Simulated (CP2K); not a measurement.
**BI3 (boron triiodide): PM6**

Aim: the vertical electron affinity of BI3 (boron triiodide) at PM6, from 2 runs. 

The results are computed with CP2K 2026.2.

1 further run of the same task is left out (it didn't finish).

### 1 The molecule

BI3: 4 atoms, total charge 0, spin state singlet. As SMILES, `IB(I)I`. The shape is that of a PBE0-D4/def2-TZVP optimisation.

Bond lengths: I1–B2 2.110 Å, B2–I3 2.110 Å, B2–I4 2.110 Å. Angles: I1–B2–I3 120.0°, I1–B2–I4 120.0°, I3–B2–I4 120.0°.

### 2 Energy and gradient at PM6

The input, molecule.xyz:

```xyz
4

I     -1.308500    -0.295200     1.615600
B      0.013900    -0.015100    -0.005100
I      1.876800    -1.006300    -0.030300
I     -0.526500     1.256300    -1.600500
```

The input, qs.inp:

```
&GLOBAL
   PROJECT_NAME qs
   RUN_TYPE ENERGY_FORCE
   PRINT_LEVEL MEDIUM
&END GLOBAL

&FORCE_EVAL
   METHOD QS
   &DFT
      ! Quickstep
      &QS
         METHOD PM6
         EPS_DEFAULT 1.0E-10
         &SE
            &COULOMB
               CUTOFF [angstrom] 50
               RC_RANGE [angstrom] 0
            &END COULOMB
            &EXCHANGE
               CUTOFF [angstrom] 50
               RC_RANGE [angstrom] 0
            &END EXCHANGE
         &END SE
      &END QS
      ! no periodic images
      &POISSON
         PERIODIC NONE
         POISSON_SOLVER ANALYTIC
      &END POISSON
      ! SCF settings
      &SCF
         SCF_GUESS ATOMIC
         EPS_SCF 1.0E-07
         MAX_SCF 100
         ADDED_MOS 2
         &DIAGONALIZATION
            ALGORITHM STANDARD
         &END DIAGONALIZATION
         &MIXING
            METHOD DIRECT_P_MIXING
            ALPHA 0.4
         &END MIXING
      &END SCF
      &PRINT
         &MOMENTS
            PERIODIC F
            REFERENCE COM
            MAX_MOMENT 1
         &END MOMENTS
         &MO ON
            ENERGIES T
            OCCUPATION_NUMBERS T
            NDIGITS 6
            &EACH
               QS_SCF 0
            &END EACH
            ADD_LAST NUMERIC
         &END MO
         &HIRSHFELD OFF
         &END HIRSHFELD
      &END PRINT
   &END DFT
   ! atoms, cell and kinds
   &SUBSYS
      ! box in angstrom
      &CELL
         ABC 15.2 14.3 15.2
         PERIODIC NONE
      &END CELL
      &TOPOLOGY
         COORD_FILE_NAME molecule.xyz
         COORD_FILE_FORMAT XYZ
         &CENTER_COORDINATES
         &END CENTER_COORDINATES
      &END TOPOLOGY
   &END SUBSYS
   &PRINT
      &FORCES ON
      &END FORCES
   &END PRINT
&END FORCE_EVAL
```

Run with:

```bash
$ OMP_NUM_THREADS=1 cp2k.psmp qs.inp > qs.out
```

Output, cut to the lines that bear on the results:

```text
CP2K| version string:                                       CP2K version 2026.2
[...]
 GLOBAL| Method name                                                        CP2K
[...]
 GLOBAL| Run type                                                   ENERGY_FORCE
[...]
                             - Atoms:                                          4
[...]
                             - Spherical basis functions:                     31
[...]
 Number of electrons:                                                         24
[...]
     1 P_Mix/Diag. 0.40E+00    0.0     0.53552157       -27.9210677241 -2.79E+01
[...]
    15 DIIS/Diag.  0.32E-07    0.0     0.00000008       -29.4851325015 -2.24E-13
  *** SCF run converged in    15 steps ***
  Core-core repulsion energy [eV]:                            837.10931732366316
  Core Hamiltonian energy [eV]:                             -1302.14449713875297
  Two-electron integral energy [eV]:                         -674.59215749008729
  Electronic energy [eV]:                                   -1639.44057588379678
  Total energy [eV]:                                         -802.33125856013351
  Atomic reference energy [eV]:                               803.12696275967858
  Heat of formation [kcal/mol]:                                18.34937620746801
[...]
 SE_DIPOLE| Moment [Debye]         -0.00029740       0.00015204       0.00010704
 SE_DIPOLE| Derivative [a.u.]       0.00000000       0.00000000       0.00000000
 ENERGY| Total FORCE_EVAL ( QS ) energy [hartree]            -29.485132501514464
 FORCES| Atomic forces [hartree/bohr]
 FORCES|   Atom     x               y               z               |f|
 FORCES|      1 -5.51216813E-04 -1.15046142E-04  6.70339831E-04   8.75460495E-04
 FORCES|      2 -1.46828179E-05  9.14489474E-06  5.18538119E-06   1.80583061E-05
 FORCES|      3  7.94625134E-04 -4.23977944E-04 -1.12634327E-05   9.00729297E-04
 FORCES|      4 -2.28725503E-04  5.29879191E-04 -6.64261780E-04   8.79960809E-04
 FORCES| Sum    -1.66533454E-16  2.49800181E-16 -2.20309881E-16
 FORCES| Total atomic force                                       3.72384164E-16
[...]
```

It took 0.84 s on 1 thread of Intel Xeon 6975P-C (Granite Rapids), shared host; peak memory 0.19 GiB.

### 3 The doublet anion at the same level

molecule.xyz is that of step 2.

The input, calc.inp:

```
&GLOBAL
  PROJECT calc
  RUN_TYPE ENERGY_FORCE
  PRINT_LEVEL MEDIUM
&END GLOBAL
&FORCE_EVAL
  METHOD QUICKSTEP
  &DFT
    CHARGE -1
    MULTIPLICITY 2
    UNRESTRICTED_KOHN_SHAM T
    &QS
      METHOD PM6
      EPS_DEFAULT 1.0E-10
      &SE
        &COULOMB
          CUTOFF [angstrom] 50
          RC_RANGE [angstrom] 0
        &END COULOMB
        &EXCHANGE
          CUTOFF [angstrom] 50
          RC_RANGE [angstrom] 0
        &END EXCHANGE
      &END SE
    &END QS
    &POISSON
      PERIODIC NONE
      POISSON_SOLVER ANALYTIC
    &END POISSON
    &SCF
      SCF_GUESS ATOMIC
      EPS_SCF 1.0E-07
      MAX_SCF 50
      &OT
        MINIMIZER CG
        PRECONDITIONER FULL_ALL
      &END OT
      &OUTER_SCF
        EPS_SCF 1.0E-07
        MAX_SCF 5
      &END OUTER_SCF
    &END SCF
    &PRINT
      &MOMENTS
        PERIODIC F
        REFERENCE COM
        MAX_MOMENT 1
      &END MOMENTS
      &MO_CUBES
        NLUMO 1
        NHOMO -1
        WRITE_CUBE F
      &END MO_CUBES
      &HIRSHFELD OFF
      &END HIRSHFELD
    &END PRINT
  &END DFT
  &SUBSYS
    &CELL
      ABC 15.2 14.3 15.2
      PERIODIC NONE
    &END CELL
    &TOPOLOGY
      COORD_FILE_NAME molecule.xyz
      COORD_FILE_FORMAT XYZ
      &CENTER_COORDINATES
      &END CENTER_COORDINATES
    &END TOPOLOGY
  &END SUBSYS
  &PRINT
    &FORCES ON
    &END FORCES
  &END PRINT
&END FORCE_EVAL
```

Run with:

```bash
$ OMP_NUM_THREADS=1 cp2k.psmp -i calc.inp > calc.out 2>&1
```

Output, cut to the lines that bear on the results:

```text
CP2K| version string:                                       CP2K version 2026.2
[...]
 GLOBAL| Method name                                                        CP2K
[...]
 GLOBAL| Run type                                                   ENERGY_FORCE
[...]
                             - Atoms:                                          4
[...]
                             - Spherical basis functions:                     31
[...]
 Number of electrons:                                                         13
[...]
     1 OT CG       0.15E+00    0.0     0.09988458       -27.6376334438 -2.76E+01
[...]
    10 OT CG       0.94E+00    0.0     0.00000006       -29.6278798986 -4.69E-12
  *** SCF run converged in    10 steps ***
  Core-core repulsion energy [eV]:                            837.10931732366316
  Core Hamiltonian energy [eV]:                             -1349.19938243047886
  Two-electron integral energy [eV]:                         -588.25109533915736
  Electronic energy [eV]:                                   -1643.32493010005783
  Total energy [eV]:                                         -806.21561277639455
  Atomic reference energy [eV]:                               803.12696275967858
  Heat of formation [kcal/mol]:                               -71.22596708969493
[...]
 SE_DIPOLE| Moment [Debye]         -0.00025094       0.00004626       0.00002440
 SE_DIPOLE| Derivative [a.u.]       0.00000000       0.00000000       0.00000000
 *** WARNING in qs_scf_post_se.F:140 :: Printing of MO cube files not ***
 *** implemented for Semi-Empirical method.                           ***
 ENERGY| Total FORCE_EVAL ( QS ) energy [hartree]            -29.627879898587953
 FORCES| Atomic forces [hartree/bohr]
 FORCES|   Atom     x               y               z               |f|
 FORCES|      1 -5.28271807E-03 -1.11730126E-03  6.47013522E-03   8.42722506E-03
 FORCES|      2 -1.33970392E-05  6.95061456E-06  3.68949728E-06   1.55371842E-05
 FORCES|      3  7.45782626E-03 -3.96886539E-03 -1.01184069E-04   8.44874566E-03
 FORCES|      4 -2.16171115E-03  5.07921604E-03 -6.37264065E-03   8.43101296E-03
 FORCES| Sum     0.00000000E+00 -2.49800181E-16  1.68268177E-16
 FORCES| Total atomic force                                       3.01188163E-16
[...]
```

Run time: 1.9 s. Hardware: 1 thread of Intel Xeon 6975P-C (Granite Rapids), shared host; peak memory 0.19 GiB.

### 4 What came out

Level: PM6.

```
                                         quantity           value
                        singlet BI3: total energy    -29.48513 Eh
                       singlet BI3: dipole moment          0.00 D
                         singlet BI3: HOMO energy        -9.76 eV
                         singlet BI3: LUMO energy        -3.61 eV
                       singlet BI3: HOMO–LUMO gap         6.14 eV
                   singlet BI3: heat of formation   18.3 kcal/mol
            singlet BI3: largest force on an atom      0.046 eV/Å
                      doublet anion: total energy    -29.62788 Eh
                 doublet anion: heat of formation  -71.2 kcal/mol
          doublet anion: largest force on an atom      0.434 eV/Å
vertical electron affinity (to the doublet anion)        3.884 eV
```

What this shows: At fixed nuclei the extra electron is bound by 3.88 eV (90 kcal/mol). A minimal valence basis can't be trusted even for the sign of an electron affinity.
